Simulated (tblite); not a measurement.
**C2H4BN (SMILES BC1C=N1): levels of theory compared**

Aim: a comparison of 3 runs (GFN1-xTB, GFN2-xTB, IPEA1-xTB) of C2H4BN. 

The results are computed with tblite 0.8.0.

18 further runs of the same task are left out: 18 set aside as unsound or not needed.

### 1 Starting point

C2H4BN: 8 atoms, total charge 0, spin state singlet. As SMILES, `BC1C=N1`. One bond was lengthened or shortened from a relaxed shape.

Bond lengths: B1–C2 1.761 Å, C2–C3 1.483 Å, C2–N4 1.545 Å, C3–N4 1.234 Å, B1–H5 1.168 Å, B1–H6 1.169 Å, C2–H7 1.089 Å, C3–H8 1.063 Å. Some angles: B1–C2–C3 121.1°, B1–C2–N4 120.2°, C3–C2–N4 48.0°, C2–C3–N4 68.6°, C2–N4–C3 63.3°, B1–C2–H7 120.7°, C3–C2–H7 113.9°, N4–C2–H7 112.1°, C2–B1–H5 119.3°, C2–B1–H6 119.7°.

### 2 Energy and forces at GFN1-xTB (run 1)

Input file xtb_job.py:

```python
import json
import numpy as np
from ase import Atom, Atoms
from tblite.ase import TBLite
from ase.units import kJ, mol as mol_
from ase.units import Debye

mol = Atoms([
    Atom("B", (-0.609524, 1.337663, -0.288469)),
    Atom("C", (0.503340, -0.016790, -0.118720)),
    Atom("C", (0.037430, -1.331610, 0.384580)),
    Atom("N", (0.671180, -0.718520, 1.247720)),
    Atom("H", (-0.435054, 2.118013, -1.139169)),
    Atom("H", (-1.521834, 1.431593, 0.436971)),
    Atom("H", (1.409680, -0.071350, -0.720760)),
    Atom("H", (-0.490650, -2.219030, 0.131450)),
])
start = mol.get_positions()

mol.calc = TBLite(method="GFN1-xTB", charge=0, accuracy=0.1, verbosity=0)
print(f"Energy: {mol.get_potential_energy() / (kJ / mol_):.6f} kJ/mol")
print(f"Dipole: {np.linalg.norm(mol.get_dipole_moment()) / Debye:.4f} D")
print("Charges:", np.round(mol.get_charges(), 4))
print("Forces (eV/angstrom):")
for a, F in zip(mol, mol.get_forces()):
    print(f"{a.symbol:<2} {F[0]:11.6f} {F[1]:11.6f} {F[2]:11.6f}")
json.dump(dict(energy=mol.get_potential_energy(), forces=mol.get_forces().tolist(), dipole=mol.get_dipole_moment().tolist(), charges=mol.get_charges().tolist(),
               symbols=mol.get_chemical_symbols(), start=start.tolist(), final=mol.positions.tolist()), open("results.json", "w"))
```

The run is started by

```bash
$ python xtb_job.py
```

What it wrote:

```text
Energy: -28438.449020 kJ/mol
Dipole: 2.5990 D
Charges: [ 0.2031 -0.0409  0.177  -0.2706 -0.0716 -0.0697  0.0235  0.0494]
Forces (eV/angstrom):
B     2.364326   -2.875743    0.495770
C    -2.163537    1.653323    0.178515
C    -0.194919    0.417966   -0.694653
N     0.194897    0.711799    0.007019
H     0.164877    0.092813   -0.245226
H    -0.128648   -0.107531    0.204585
H    -0.116408    0.321236    0.016742
H    -0.120587   -0.213864    0.037247
```

Wall time 0.29 s (1 thread of Intel Xeon at 2.70GHz, shared host).

### 3 Energy and forces at GFN2-xTB (run 2)

Input file script.py:

```python
import json
import numpy as np
from tblite.interface import Calculator

symbols = ["B", "C", "C", "N", "H", "H", "H", "H"]
numbers = np.array([5, 6, 6, 7, 1, 1, 1, 1])
positions = np.array([  # bohr
    [-1.151833, 2.527817, -0.545127],
    [0.951175, -0.031729, -0.224348],
    [0.070732, -2.516378, 0.726751],
    [1.268346, -1.357806, 2.357849],
    [-0.822133, 4.002464, -2.152717],
    [-2.875849, 2.705319, 0.825756],
    [2.663909, -0.134832, -1.362039],
    [-0.927194, -4.193359, 0.248404],
])

tb = Calculator("GFN2-xTB", numbers, positions, charge=0, uhf=0)
tb.set("accuracy", 0.1)
wfn = tb.singlepoint()

print(f"Total energy: {wfn.get('energy') * 627.5095:.8f} kcal/mol")
eps = np.atleast_2d(wfn.get("orbital-energies")) * 27.211386
occ = np.atleast_2d(wfn.get("orbital-occupations"))
filled = occ.sum(axis=0) if eps.shape[0] == 1 else occ[0]
homo = np.nonzero(filled > 0.5)[0].max()
print(f"HOMO {eps[0, homo]:.4f} eV")
if homo + 1 < eps.shape[1]:
    print(f"LUMO {eps[0, homo + 1]:.4f} eV, gap {eps[0, homo + 1] - eps[0, homo]:.4f} eV")
mu = wfn.get("dipole") * 2.541746
print(f"Dipole moment: {np.linalg.norm(mu):.4f} D, components " + " ".join(f"{c:.4f}" for c in mu))
q = wfn.get("charges")
g = wfn.get("gradient")
print("atom     charge      dE/dx        dE/dy        dE/dz   (Eh/bohr)")
for i, s in enumerate(symbols):
    print(f"{s:<2}{i + 1:<3} {q[i]:9.4f} {g[i, 0]:12.7f} {g[i, 1]:12.7f} {g[i, 2]:12.7f}")
print(f"gradient norm {np.linalg.norm(g):.6f} Eh/bohr")
out = {k: np.asarray(wfn.get(k)).tolist() for k in ("energy", "gradient", "charges", "dipole", "orbital-energies", "orbital-occupations")}
out.update(symbols=symbols, positions=(positions * 0.529177210903).tolist())
json.dump(out, open("results.json", "w"))
```

The run is started by

```bash
$ python script.py
```

What it wrote:

```text
------------------------------------------------------------
  cycle        total energy    energy error   density error
------------------------------------------------------------
      1     -10.21785449379  -1.0360487E+01   3.5414282E-01
      2     -10.29173859692  -7.3884103E-02   2.2919416E-01
      3     -10.29418702846  -2.4484315E-03   1.4226983E-01
      4     -10.35048800084  -5.6300972E-02   2.5382905E-02
      5     -10.35200990577  -1.5219049E-03   1.2465139E-02
      6     -10.35214988338  -1.3997761E-04   7.8019168E-03
      7     -10.35245877330  -3.0888992E-04   1.4455689E-03
      8     -10.35245969136  -9.1805838E-07   5.1931618E-04
      9     -10.35245967709   1.4269695E-08   2.8615031E-04
     10     -10.35246019547  -5.1838703E-07   6.3132191E-05
     11     -10.35246024272  -4.7245519E-08   1.2786370E-05
     12     -10.35246024289  -1.7229418E-10   1.9443133E-06
------------------------------------------------------------

 total:                                   0.004 sec
Total energy: -6496.26715079 kcal/mol
HOMO -10.9774 eV
LUMO -7.4961 eV, gap 3.4813 eV
Dipole moment: 2.2720 D, components -1.0004 -1.0546 -1.7462
atom     charge      dE/dx        dE/dy        dE/dz   (Eh/bohr)
B 1      0.2358   -0.0378816    0.0457413   -0.0064657
C 2     -0.0585    0.0380159   -0.0320354   -0.0018458
C 3      0.0991    0.0045211   -0.0052927    0.0118405
N 4     -0.2000   -0.0035188   -0.0100105   -0.0021493
H 5     -0.0765   -0.0021161    0.0032492   -0.0010407
H 6     -0.0771   -0.0033088    0.0029856    0.0005926
H 7      0.0239    0.0041228   -0.0053042   -0.0001279
H 8      0.0532    0.0001655    0.0006666   -0.0008038
gradient norm 0.080202 Eh/bohr
```

Run time: 0.2 s. Hardware: 1 thread of Intel Xeon at 2.70GHz, shared host.

### 4 Energy and gradient at IPEA1-xTB (run 3)

Input file xtb_job.py:

```python
import json
import numpy as np
from tblite.interface import Calculator

symbols = ["B", "C", "C", "N", "H", "H", "H", "H"]
numbers = np.array([5, 6, 6, 7, 1, 1, 1, 1])
positions = np.array([  # bohr
    [-1.151833, 2.527817, -0.545127],
    [0.951175, -0.031729, -0.224348],
    [0.070732, -2.516378, 0.726751],
    [1.268346, -1.357806, 2.357849],
    [-0.822133, 4.002464, -2.152717],
    [-2.875849, 2.705319, 0.825756],
    [2.663909, -0.134832, -1.362039],
    [-0.927194, -4.193359, 0.248404],
])

xtb = Calculator("IPEA1-xTB", numbers, positions, charge=0, uhf=0)
xtb.set("accuracy", 0.1)
xtb.add("spin-polarization", 1.0)
sp = xtb.singlepoint()

print(f"total energy: {sp.get('energy'):.8f} Eh")
eps = np.atleast_2d(sp.get("orbital-energies")) * 27.211386
occ = np.atleast_2d(sp.get("orbital-occupations"))
filled = occ.sum(axis=0) if eps.shape[0] == 1 else occ[0]
homo = np.nonzero(filled > 0.5)[0].max()
print(f"HOMO {eps[0, homo]:.4f} eV")
if homo + 1 < eps.shape[1]:
    print(f"LUMO {eps[0, homo + 1]:.4f} eV, gap {eps[0, homo + 1] - eps[0, homo]:.4f} eV")
mu = sp.get("dipole") * 2.541746
print(f"Dipole moment: {np.linalg.norm(mu):.4f} D, components " + " ".join(f"{c:.4f}" for c in mu))
q = sp.get("charges")
g = sp.get("gradient")
print("atom     charge      dE/dx        dE/dy        dE/dz   (Eh/bohr)")
for i, s in enumerate(symbols):
    print(f"{s:<2}{i + 1:<3} {q[i]:9.4f} {g[i, 0]:12.7f} {g[i, 1]:12.7f} {g[i, 2]:12.7f}")
print(f"gradient norm {np.linalg.norm(g):.6f} Eh/bohr")
out = {k: np.asarray(sp.get(k)).tolist() for k in ("energy", "gradient", "charges", "dipole", "orbital-energies", "orbital-occupations")}
out.update(symbols=symbols, positions=(positions * 0.529177210903).tolist())
json.dump(out, open("results.json", "w"))
```

The run is started by

```bash
$ python xtb_job.py
```

What it wrote:

```text
------------------------------------------------------------
  cycle        total energy    energy error   density error
------------------------------------------------------------
      1     -12.00359561942  -1.2209995E+01   3.9223590E-01
      2     -11.91769511200   8.5900507E-02   3.3159871E-01
      3     -12.16809286530  -2.5039775E-01   1.9882993E-01
      4     -12.31324048973  -1.4514762E-01   2.3434655E-02
      5     -12.31742797755  -4.1874878E-03   3.5785613E-03
      6     -12.31741833752   9.6400282E-06   2.5512336E-03
      7     -12.31745908965  -4.0752136E-05   9.1909804E-04
      8     -12.31746250666  -3.4170055E-06   1.3796118E-04
      9     -12.31746255815  -5.1490225E-08   5.0046117E-05
     10     -12.31746256755  -9.3967536E-09   3.7944795E-06
     11     -12.31746256762  -7.8653528E-11   1.2070029E-06
------------------------------------------------------------

 total:                                   0.009 sec
total energy: -12.31746257 Eh
HOMO -12.6023 eV
LUMO -8.0973 eV, gap 4.5050 eV
Dipole moment: 3.0327 D, components -0.8766 -2.0393 -2.0665
atom     charge      dE/dx        dE/dy        dE/dz   (Eh/bohr)
B 1     -0.0274   -0.0650981    0.0832223   -0.0140004
C 2      0.0002    0.0575782   -0.0668389    0.0093744
C 3      0.1082    0.0088194    0.0021480    0.0116722
N 4     -0.2096   -0.0035157   -0.0123520   -0.0028051
H 5     -0.0093   -0.0049267   -0.0044977    0.0081855
H 6     -0.0139    0.0042075    0.0021331   -0.0073427
H 7      0.0480    0.0035943   -0.0044588   -0.0032584
H 8      0.1037   -0.0006589    0.0006440   -0.0018256
gradient norm 0.140915 Eh/bohr
```

Wall time 0.25 s (1 thread of Intel Xeon at 2.70GHz, shared host).

### 5 The series

```
run      level  spin polarization  energy (Eh)  dipole moment (D)  largest force (eV/Å)  wall time
  1   GFN1-xTB                  –   -10.831633               2.60                 3.756     0.29 s
  2   GFN2-xTB                  –   -10.352460               2.27                 3.072      0.2 s
  3  IPEA1-xTB                  1   -12.317463               3.03                 5.481     0.25 s
```

### 6 Summary of results

| quantity | value |
| --- | --- |
| run 3: total energy | -12.31746 Eh |
| run 3: dipole moment | 3.03 D |
| run 3: HOMO energy | -12.60 eV |
| run 3: LUMO energy | -8.10 eV |
| run 3: HOMO–LUMO gap | 4.50 eV |
| run 3: largest force on an atom | 5.481 eV/Å |

**Reading.** The dipole moment (its size) runs from 2.27 D (GFN2-xTB) to 3.03 D (IPEA1-xTB). Force-field and semi-empirical energies have zeros of their own, so their totals don't compare. All runs together took 0.74 s, the longest 0.29 s.
